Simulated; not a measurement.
# Li: from a guess to a relaxed structure, part 2 of 4

Where does this trial cell of Li go when cell and atoms are let free, and does the end survive a random kick?

DFT PBE, scalar-relativistic, plane waves, PAW.

## (4) Another rough relaxation

The end of the coarse run is made exact in the group found at a tolerance of 0.06 Å and reduced to its primitive cell, now 1 atoms.

Input file input.yaml:

```yaml
crystal:
  lattice:
    - [-1.634296515, 1.634296515, 1.8890529466]
    - [1.634296515, -1.634296515, 1.8890529466]
    - [1.634296515, 1.634296515, -1.8890529466]
  atoms:
    - { symbol: Li, position: [0.0, 0.0, 0.0] }
basis:
  ecutwfc: 420
kpoints:
  mp_grid: { grid: [8, 8, 8] }
hamiltonian:
  xc: pbe
scf:
  occupations: { method: gaussian, width: 0.1 }
  lower_state_search: "off"
output:
  forces: true
  stress: true
  eigenvalues: true
relax:
  adjacent_minimum: "off"
  f_tol: 0.04
  max_steps: 70
  cell: { stress_tol: 0.4 }
```

The run is started by

```console
$ dft run input.yaml --threads 1 --pin off --max-ram 2560MiB --backend cpu --events-out ev --progress --plain --runs-dir out
```

Log, cut to the lines that bear on the results:

```text
Warning: RAYON_NUM_THREADS=1 ignored (pool sized by the plan → 1); use --threads N
[...]
Pseudopotentials: kind: paw
Pseudopotential: Li, paw, valence charge 3, recommended cutoff 420 eV (normal), Li.paw
Functional definition: PBE
[...]
Crystal: 1 atoms, lattice volume = 20.182 Å³
Basis set: ecut = 420 eV, 395 PW (Γ), exchange–correlation on 40×40×40 points (8 copies of the dense FFT grid, shifted against one another)
[...]
  k-point 0: bands = ["-45.4711", "-2.5423", "15.3664", "15.6664", "15.6664", "19.5929"]
[...]
--- Relaxed structure (1 steps of the walk, 1 accepted, 1 SCFs on fresh bases) ---
  F+E_penalty+E_count = -204.68328939 eV   max|allowed force component| = 0.000e0 eV/Å   (the final SCF, on the basis selected at the relaxed cell)
  cell:  # Å, volume = 20.1821 Å³
    - [-1.634296515, 1.634296515, 1.8890529466]
    - [1.634296515, -1.634296515, 1.8890529466]
    - [1.634296515, 1.634296515, -1.8890529466]
  atoms:
    - { symbol: Li, position: [0.0, 0.0, 0.0] }
```

Wall time 1.4 s (1 thread of Arm Neoverse V1, shared host); peak memory 0.25 GiB.

The steps of the relaxation:

```
step  energy from step 1 (eV/cell)  largest force component (eV/Å)  pressure (GPa)  volume (Å³)
   1                        0.0000                          0.0000            0.08        20.18
   2                        0.0000                          0.0000            0.08        20.18
```

Step 1 is the start. Step 2 repeats the geometry before it on a plane-wave basis chosen anew for that cell, so its energy need not be comparable with the rows above.

Lengths and angles in the start's conventional setting:

|  | before | after | change |
| --- | --- | --- | --- |
| a (Å) | 3.269 | 3.269 | 0.0 % |
| b (Å) | 3.269 | 3.269 | 0.0 % |
| c (Å) | 3.778 | 3.778 | 0.0 % |
| volume (Å³/atom) | 20.18 | 20.18 | 0.0 % |
| shortest distance (Å) | 2.985 | 2.985 | 0.0 % |
| space group (0.01 Å) | I4/mmm | I4/mmm | same |

The run keeps the 16 symmetry operations of the start, so it could not have lowered the symmetry.

(Part 2 of 4 ends here.)
